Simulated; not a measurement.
# BaO3: one candidate of a structure search

Aim: relax a trial structure of BaO3 and see where it ends.

Method: DFT PBE, scalar-relativistic, plane waves, PAW.

## Step 1: Starting point

Symmetry: Fm-3m, No. 225, cubic system. Conventional cell: a = 5.925 Å, b = 5.925 Å, c = 5.925 Å, α = 90.00°, β = 90.00°, γ = 90.00°. Around Ba (site symmetry m-3m) lie 8 O at 2.57 Å. O (site symmetry -43m) is surrounded by 4 Ba at 2.57 Å and 4 O at 2.57 Å. O (site symmetry m-3m) has 8 O at 2.57 Å as nearest neighbours.

Structure file:

```cif
data_structure
_symmetry_space_group_name_H-M 'Fm-3m'
_symmetry_Int_Tables_number 225
_cell_length_a 5.9248
_cell_length_b 5.9248
_cell_length_c 5.9248
_cell_angle_alpha 90.000
_cell_angle_beta 90.000
_cell_angle_gamma 90.000
_cell_volume 207.98
loop_
_atom_site_label
_atom_site_type_symbol
_atom_site_symmetry_multiplicity
_atom_site_Wyckoff_symbol
_atom_site_fract_x
_atom_site_fract_y
_atom_site_fract_z
_atom_site_occupancy
Ba1 Ba 4 a 0.00000 0.00000 0.00000 1
O1 O 8 c 0.25000 0.75000 0.75000 1
O2 O 4 b 0.50000 0.00000 0.00000 1
```

The cell is invented: species swapped into a database cell of TmF3 (Fm-3m, No. 225), with Ba on the Tm sites and O on the F sites. The dimensions are guesses.

## Step 2: The guess as it stands, on a coarse mesh

Contents of input.yaml:

```yaml
crystal:
  lattice:
    - [0.0, 2.96238806, 2.96238806]
    - [2.96238806, 0.0, 2.96238806]
    - [2.96238806, 2.96238806, 0.0]
  atoms:
    - { symbol: Ba, position: [0.0, 0.0, 0.0] }
    - { symbol: O, position: [0.25, 0.25, 0.25] }
    - { symbol: O, position: [0.75, 0.75, 0.75] }
    - { symbol: O, position: [0.5, 0.5, 0.5] }
basis:
  ecutwfc: 420
kpoints:
  mp_grid: { grid: [6, 6, 6] }
hamiltonian:
  xc: pbe
scf:
  occupations: { method: gaussian, width: 0.1 }
  lower_state_search: "off"
output:
  forces: true
  stress: true
  eigenvalues: true
```

Launch:

```
dft run input.yaml --threads 1 --pin off --max-ram 2560MiB --backend cpu --events-out ev --progress --plain --runs-dir out
```

The log of the run, shortened:

```text
Warning: RAYON_NUM_THREADS=1 ignored (pool sized by the plan → 1); use --threads N
[...]
Pseudopotentials: kind: paw
Pseudopotential: Ba, paw, valence charge 10, recommended cutoff 420 eV (normal), Ba.paw
Pseudopotential: O, paw, valence charge 6, recommended cutoff 420 eV (normal), O.paw
Functional definition: PBE
[...]
Crystal: 4 atoms, lattice volume = 51.994 Å³
Basis set: ecut = 420 eV, 965 PW (Γ), exchange–correlation on 60×60×60 points (8 copies of the dense FFT grid, shifted against one another)
Bands: 18, of which v1, the nominal top of the filled ones, is band 14 counted from 1 (13 counted from 0)
Symmetry: 48 space group operations
Space group: Fm-3m (ITA 225), of the structure as read, at distance tolerance 3.7e-5 Å
[...]
E sigma→0 (E₀):  -7644.988554 eV
Entropy (-TS):   -0.049827 eV (-12.457 meV/atom)
Fermi energy:    7.513229 eV
[...]
--- Forces (eV/Å), atoms counted from 1 ---
  atom   1  Ba    -0.00000000     0.00000000    -0.00000000
  atom   2  O      0.00000000     0.00000000    -0.00000000
  atom   3  O     -0.00000000    -0.00000000     0.00000000
  atom   4  O      0.00000000    -0.00000000     0.00000000
[...]
--- Stress (GPa, compression-positive) ---
        9.297669      -0.000000       0.000000
       -0.000000       9.297669      -0.000000
       -0.000000      -0.000000       9.297669
  P = ⅓ Tr σ = 9.2977 GPa (92.977 kbar)
--- Band table (eV; the first three rows and the last of 16) ---
  k-point 0: bands = ["-16.2441", "-9.2841", "-8.2211", "-7.5717", "-1.0730", "-1.0730", "-1.0730", "4.8020", "4.8020", "4.8020", "5.3722", "5.3722", "5.3722", "8.1739", "8.1739", "8.1739", "15.4671", "15.4671"]
[...]
```

Wall time 5.2 s (1 thread of Intel Xeon Platinum 8259CL at 2.50GHz (Skylake/Cascade Lake), shared host); peak memory 0.37 GiB.

Read-out: pressure 9.3 GPa, largest force 0.00 eV/Å, gap on this mesh none (metal). A cheap, loose relaxation comes first.

## Step 3: Spin check on a coarse mesh

input.yaml: that of step 2 with these lines changed.

```diff
@@ -7,5 +7,5 @@
     - { symbol: Ba, position: [0.0, 0.0, 0.0] }
-    - { symbol: O, position: [0.25, 0.25, 0.25] }
-    - { symbol: O, position: [0.75, 0.75, 0.75] }
-    - { symbol: O, position: [0.5, 0.5, 0.5] }
+    - { symbol: O, position: [0.25, 0.25, 0.25], spin: 1.0 }
+    - { symbol: O, position: [0.75, 0.75, 0.75], spin: 1.0 }
+    - { symbol: O, position: [0.5, 0.5, 0.5], spin: 1.0 }
 basis:
@@ -23 +23,4 @@
   eigenvalues: true
+  populations: true
+magnetization:
+  spin_polarized: true
```

Launch:

```
dft run input.yaml --threads 1 --pin off --max-ram 2560MiB --backend cpu --events-out ev --progress --plain --runs-dir out
```

The log of the run:

```text
[... 47 lines left out ...]
SCF 1 converged in 17 iterations: F = -7645.876793 eV  dr2 = 5.28e-9
SCF converged after 17 iterations
Magnetization: 4.0000 μB (16.0000 up, 12.0000 down)
Absolute magnetization: 4.0391 μB (∫|ρ↑−ρ↓|, with the PAW one-centre terms)
Spin contamination: 0.0212 ħ² per cell (⟨S²⟩ above its minimum at these occupations)
Per-site moments (μB) at R_I (Å): [(0.08896752323138474, 1.0582701177789262), (1.1790578267629341, 1.0582701177789262), (1.1790578267629337, 1.058270117778926), (1.5084342568815137, 1.058270117778926)]
Free energy (F): -7645.876793 eV
Harris-Foulkes:  -7645.876793 eV  (|F-HF|=1.34e-9)
Internal energy: -7645.856175 eV  (E = F + TS)
E sigma→0 (E₀):  -7645.866484 eV
Entropy (-TS):   -0.020619 eV (-5.155 meV/atom)
Fermi energy:    7.832044 eV
--- Per-component energies (eV) ---
  E_band       = -6.589610
  E_kinetic    = 686.301366
  E_local      = -987.386562  (includes V_loc(G=0)·N_el)
  E_nonlocal   = 205.847001
  E_hartree    = 322.565692
  E_xc         = -387.745041
  E_vxc        = -415.750015  (∫ρ·V_xc dr)
  E_paw        = -5698.092175  (= ΣΔE_a)
  E_vpaw       = -140.739483  (= ΣTr[D̂ρ^β])
  E_aug_tail   = 0.006826  (compensation charges beyond the density's cutoff)
  E_ewald      = -1787.353280
  E_smearing   = -0.020619  (= −TS)
  E_closure    = 0.000000  (closes the sum)
  Σ components = -7645.876793   (vs F -7645.876793, Δ=0.00e0)
--- Forces (eV/Å), atoms counted from 1 ---
  atom   1  Ba    -0.00000000     0.00000000    -0.00000000
  atom   2  O      0.00000000    -0.00000000     0.00000000
  atom   3  O      0.00000000     0.00000000    -0.00000000
  atom   4  O      0.00000000    -0.00000000     0.00000000
  max |Σ_I F_I| component: 4.63e-18 eV/Å
--- Stress (GPa, compression-positive) ---
       16.127935       0.000000      -0.000000
        0.000000      16.127935      -0.000000
        0.000000       0.000000      16.127935
  P = ⅓ Tr σ = 16.1279 GPa (161.279 kbar)
--- Band table (eV; the first three rows and the last of 32) ---
  k-point 0 ↑: bands = ["-16.2581", "-10.1572", "-9.0618", "-8.5250", "-1.0689", "-1.0689", "-1.0689", "4.1713", "4.1713", "4.1713", "4.4984", "4.4984", "4.4984", "7.2656", "7.2656", "7.2656", "15.4468", "15.4468", "18.2417", "19.3754"]
  k-point 1 ↑: bands = ["-16.1684", "-10.2273", "-9.1339", "-8.6668", "-1.1458", "-1.1458", "-1.0651", "4.0220", "4.0220", "4.1854", "4.8112", "4.8112", "5.4514", "6.6400", "7.1883", "7.1883", "15.9099", "15.9099", "18.6651", "19.1874"]
  k-point 2 ↑: bands = ["-15.9750", "-10.3782", "-9.2896", "-8.9546", "-1.2859", "-1.2859", "-0.8717", "3.7560", "3.7560", "4.6891", "5.5466", "5.5466", "5.7437", "6.5054", "6.9053", "6.9053", "16.9497", "16.9497", "18.0396", "19.1983"]
  k-point 15 ↓: bands = ["-15.6696", "-8.1542", "-7.7223", "-7.3561", "-1.4756", "-1.2332", "-0.3438", "5.3122", "6.8907", "7.2942", "7.5665", "7.7564", "7.9926", "8.3345", "8.8741", "9.0365", "16.9230", "17.3264", "17.9172", "18.6342"]
--- Löwdin populations: 4 sites ---
  site symbol       q [e]    m [muB]
     0     Ba      8.1746     0.0809
     1      O      6.6145     1.2107
     2      O      6.6145     1.2107
     3      O      6.3489     1.5484
  spilling = 0.008841 (of n_electrons = 28.000000)
```

Run time: 3.7 s. Hardware: 1 thread of Intel Xeon Platinum 8259CL at 2.50GHz (Skylake/Cascade Lake), shared host; peak memory 0.38 GiB.

Per atom:

```
atom  moment in the atom's sphere (μB)  Löwdin electrons
 Ba1                              0.09              8.17
  O2                              1.18              6.61
  O3                              1.18              6.61
  O4                              1.51              6.35
```

The Löwdin counts miss 0.25 of the 28 electrons, which the atomic orbitals do not span, so they are no charges.

The same cell is solved with trial moments on O. The largest site moment that stays is 1.51 μB and the cell's total 4.00 μB. The workflow keeps spin only above 0.25 μB on a site, so spin is kept from here on.

(Part 1 of 3 ends here.)
